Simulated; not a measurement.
# Mg2ZnS3: one candidate of a structure search

The task: take a trial cell of Mg2ZnS3 to zero force and stress, then test the end with a random kick.

Program: an electronic-structure code. Level of theory: DFT PBE, scalar-relativistic, plane waves, PAW. These are calculated values, not measurements.

**1. Starting point**

It takes space group P-3m1 (No. 164, trigonal). The conventional cell has a = 3.833 Å, b = 3.833 Å, c = 9.389 Å, α = 90.00°, β = 90.00°, γ = 120.00°. Mg (site symmetry 3m) has 6 S at 2.71 Å as nearest neighbours. Around Zn (site symmetry -3m) lie 6 S at 2.71 Å. Around S (site symmetry 3m) lie 3 Mg at 2.71 Å and 3 Zn at 2.71 Å. S (site symmetry -3m) has 6 Mg at 2.71 Å as nearest neighbours.

Structure file:

```cif
data_structure
_symmetry_space_group_name_H-M 'P-3m1'
_symmetry_Int_Tables_number 164
_cell_length_a 3.8332
_cell_length_b 3.8332
_cell_length_c 9.3894
_cell_angle_alpha 90.000
_cell_angle_beta 90.000
_cell_angle_gamma 120.000
_cell_volume 119.48
loop_
_atom_site_label
_atom_site_type_symbol
_atom_site_symmetry_multiplicity
_atom_site_Wyckoff_symbol
_atom_site_fract_x
_atom_site_fract_y
_atom_site_fract_z
_atom_site_occupancy
Mg1 Mg 2 d 0.66667 0.33333 0.83333 1
Zn1 Zn 1 b 0.00000 0.00000 0.50000 1
S1 S 2 d 0.33333 0.66667 0.66667 1
S2 S 1 a 0.00000 0.00000 0.00000 1
```

The start is an ordering of an alloy on its end members' structure types: elements ordered on the sites of the MgS type, Zn/Mg on Mg (P-3m1, No. 164).

**2. A first look at the guess**

File input.yaml:

```yaml
crystal:
  lattice:
    - [3.83320627, 0.0, 0.0]
    - [-1.91660314, 3.31965401, 0.0]
    - [0.0, 0.0, 9.38939945]
  atoms:
    - { symbol: Mg, position: [0.66666667, 0.33333333, 0.83333333] }
    - { symbol: Mg, position: [0.33333333, 0.66666667, 0.16666667] }
    - { symbol: Zn, position: [0.0, 0.0, 0.5] }
    - { symbol: S, position: [0.33333333, 0.66666667, 0.66666667] }
    - { symbol: S, position: [0.66666667, 0.33333333, 0.33333333] }
    - { symbol: S, position: [0.0, 0.0, 0.0] }
basis:
  ecutwfc: 420
kpoints:
  mp_grid: { grid: [6, 6, 2] }
hamiltonian:
  xc: pbe
scf:
  occupations: { method: gaussian, width: 0.1 }
  lower_state_search: "off"
output:
  forces: true
  stress: true
  eigenvalues: true
```

Command:

```sh
$ dft run input.yaml --threads 1 --pin off --max-ram 2560MiB --backend cpu --events-out ev --progress --plain --runs-dir out
```

The program printed:

```text
Warning: RAYON_NUM_THREADS=1 ignored (pool sized by the plan → 1); use --threads N
Engine: dft, aarch64-unknown-linux-gnu
Pseudopotentials: kind: paw
Pseudopotential: Mg, paw, valence charge 10, recommended cutoff 420 eV (normal), Mg.paw
Pseudopotential: Zn, paw, valence charge 12, recommended cutoff 420 eV (normal), Zn.paw
Pseudopotential: S, paw, valence charge 6, recommended cutoff 420 eV (normal), S.paw
Functional definition: PBE
  parameter kappa = 0.804
  parameter beta = 0.06672455060314922
  exchange = pbe_x(kappa = kappa, mu = beta*pi^2/3)
  correlation = pbe_c(beta = beta)
Crystal: 6 atoms, lattice volume = 119.479 Å³
Basis set: ecut = 420 eV, 2287 PW (Γ), exchange–correlation on 54×54×128 points (8 copies of the dense FFT grid, shifted against one another)
Bands: 31, of which v1, the nominal top of the filled ones, is band 25 counted from 1 (24 counted from 0)
Symmetry: 12 space group operations
Space group: P-3m1 (ITA 164), of the structure as read, at distance tolerance 4.9e-5 Å
k-points: 14 of 72
Non-local potential: Mg, projectors of the file, l = 0: 3, l = 1: 2, l = 2: 1
Non-local potential: Zn, projectors of the file, l = 0: 2, l = 1: 2, l = 2: 3, l = 3: 1
Non-local potential: S, projectors of the file, l = 0: 2, l = 1: 2, l = 2: 2
PAW form: soft (Blöchl's): semilocal exchange-correlation on the pseudo side does not see the compensation charge
PAW one-centre angular grid: Mg, 110 points (default); XC on 64 Gauss nodes
PAW one-centre angular grid: Zn, 590 points (default); XC on 64 Gauss nodes
PAW one-centre angular grid: S, 110 points (default); XC on 64 Gauss nodes
Initial density: superposition of atomic densities (neutral atoms: chi_scale 0, normalization atom), corrected by the library's trained network
Initial wavefunctions: pseudopotential atomic-orbital guess
Functional: x = pbe(κ = 0.804, μ = 0.2195149727645171), c = pbe(β = 0.06672455060314922)
SCF iter   1: F=—  HF=-9879.113927 eV  |F-HF|=—  |Δ(HF+E_count)|=         —  Δρ=7.96e-4  dr2=3.37e-3  ethr=1.77e-3  ⟨swp⟩=6.4  Hψ=1944  notcnv=0
preconditioner: auto → Resta (q_TF=auto, 2.360 Å⁻¹)  ε∞=5.1  [insulator: Δε(μ)=1.331 eV  Ē_g=9.769 eV  σ=0.100 eV  W_gap=1.00  n_scr=36 (ndim 8)  ℏωp=19.8 eV  f_vac=0.000  D(μ)=0.00/eV (n_scr^D=0)  ε∞_Penn≈5.1]
SCF iter   2: F=—  HF=-9879.111795 eV  |F-HF|=—  |Δ(HF+E_count)|=   2.13e-3  Δρ=4.95e-4  dr2=1.11e-3  ethr=6.73e-6  ⟨swp⟩=1.9  Hψ=699  notcnv=0  defer=1
SCF iter   3: F=—  HF=-9879.111596 eV  |F-HF|=—  |Δ(HF+E_count)|=   1.99e-4  Δρ=2.58e-4  dr2=1.77e-4  ethr=2.22e-6  ⟨swp⟩=2.9  Hψ=752  notcnv=0
automatic band count: iteration 3 solves 30 bands in place of 31: the levels show a gap, and the empty bands left out lie too high to hold charge; the band table lists the bands solved (type scf.n_extra_bands for more)
SCF iter   4: F=—  HF=-9879.111542 eV  |F-HF|=—  |Δ(HF+E_count)|=   5.38e-5  Δρ=1.13e-4  dr2=2.10e-5  ethr=3.55e-7  ⟨swp⟩=3.0  Hψ=781  notcnv=0
SCF iter   5: F=—  HF=-9879.111450 eV  |F-HF|=—  |Δ(HF+E_count)|=   9.16e-5  Δρ=7.83e-5  dr2=3.69e-6  ethr=4.20e-8  ⟨swp⟩=2.0  Hψ=732  notcnv=0
SCF iter   6: F=—  HF=-9879.111447 eV  |F-HF|=—  |Δ(HF+E_count)|=   2.79e-6  Δρ=2.00e-5  dr2=5.68e-7  ethr=7.39e-9  ⟨swp⟩=2.0  Hψ=608  notcnv=0
SCF iter   7: F=-9879.111447 eV  HF=-9879.111447 eV  |F-HF|=9.52e-9  |Δ(HF+E_count)|=   9.63e-8  Δρ=5.57e-6  dr2=3.08e-8  ethr=2.00e-10  ⟨swp⟩=6.8  Hψ=1696  notcnv=0
SCF 1 converged in 7 iterations: F = -9879.111447 eV  dr2 = 3.08e-8
SCF converged after 7 iterations
Free energy (F): -9879.111447 eV
Harris-Foulkes:  -9879.111447 eV  (|F-HF|=9.52e-9)
Internal energy: -9879.111447 eV  (E = F + TS)
E sigma→0 (E₀):  -9879.111447 eV
Fermi energy:    5.929244 eV
--- Per-component energies (eV) ---
  E_band       = -698.781173
  E_kinetic    = 598.345428
  E_local      = -5422.249550  (includes V_loc(G=0)·N_el)
  E_nonlocal   = 893.273173
  E_hartree    = 2048.371404
  E_xc         = -483.958734
  E_vxc        = -385.789371  (∫ρ·V_xc dr)
  E_paw        = -4219.690611  (= ΣΔE_a)
  E_vpaw       = -479.106391  (= ΣTr[D̂ρ^β])
  E_aug_tail   = -0.000365  (compensation charges beyond the density's cutoff)
  E_ewald      = -3293.202193
  E_smearing   = -0.000000  (= −TS)
  E_closure    = -0.000000  (closes the sum)
  Σ components = -9879.111447   (vs F -9879.111447, Δ=0.00e0)
--- Forces (eV/Å), atoms counted from 1 ---
  atom   1  Mg     0.00000000    -0.00000000    -0.01006760
  atom   2  Mg     0.00000000     0.00000000     0.01006760
  atom   3  Zn     0.00000000    -0.00000000     0.00000000
  atom   4  S     -0.00000000    -0.00000000    -0.31411288
  atom   5  S     -0.00000000     0.00000000     0.31411288
  atom   6  S      0.00000000    -0.00000000     0.00000000
  max |Σ_I F_I| component: 1.27e-17 eV/Å
--- Stress (GPa, compression-positive) ---
       -7.540257       0.000000      -0.000000
        0.000000      -7.540257      -0.000000
       -0.000000      -0.000000      -7.830425
  P = ⅓ Tr σ = -7.6370 GPa (-76.370 kbar)
--- Band table (eV; the first three rows and the last of 14) ---
  k-point 0: bands = ["-69.8473", "-69.8472", "-36.6019", "-36.6001", "-36.5992", "-36.5992", "-36.5989", "-36.5989", "-6.8980", "-6.1785", "-6.1364", "-0.6027", "-0.6027", "-0.5865", "-0.4570", "-0.4570", "1.5151", "1.7752", "4.7970", "4.7970", "5.1661", "5.1677", "5.1677", "5.1810", "5.1810", "7.2654", "9.5342", "9.5471", "11.8498", "11.8498"]
  k-point 1: bands = ["-69.8473", "-69.8472", "-36.6019", "-36.6001", "-36.5992", "-36.5992", "-36.5989", "-36.5989", "-6.6991", "-6.6553", "-5.8385", "-0.6094", "-0.6028", "-0.6028", "-0.4570", "-0.4570", "0.8594", "3.4068", "3.6985", "4.8348", "4.8348", "5.0444", "5.0444", "5.2656", "5.2656", "8.3201", "9.1028", "9.4818", "11.6007", "11.6007"]
  k-point 2: bands = ["-69.8472", "-69.8472", "-36.6017", "-36.6003", "-36.5997", "-36.5996", "-36.5994", "-36.5991", "-6.7009", "-6.0447", "-6.0184", "-0.6097", "-0.5857", "-0.5455", "-0.4709", "-0.4553", "1.5853", "1.9807", "3.7747", "3.8325", "4.3291", "4.4557", "4.9340", "5.1178", "5.1261", "8.3734", "9.6491", "10.6263", "11.1095", "11.4466"]
  k-point 13: bands = ["-69.8471", "-69.8471", "-36.6012", "-36.6012", "-36.6012", "-36.6006", "-36.6003", "-36.6003", "-5.6367", "-5.6367", "-5.6290", "-0.5432", "-0.5432", "-0.4678", "-0.4552", "-0.4552", "1.3267", "1.8546", "1.8546", "2.8448", "3.0178", "3.0178", "3.6364", "4.0519", "4.0519", "8.3270", "10.1602", "10.1602", "11.4834", "11.4834"]
```

Run time: 3.6 s. Hardware: 1 thread of Arm Neoverse V1, shared host; peak memory 0.36 GiB.

Read-out: pressure -7.6 GPa, largest force 0.31 eV/Å, gap on this mesh 1.33 eV. A guess like this is first relaxed loosely on the coarse mesh.

(Part 1 of 4 ends here.)
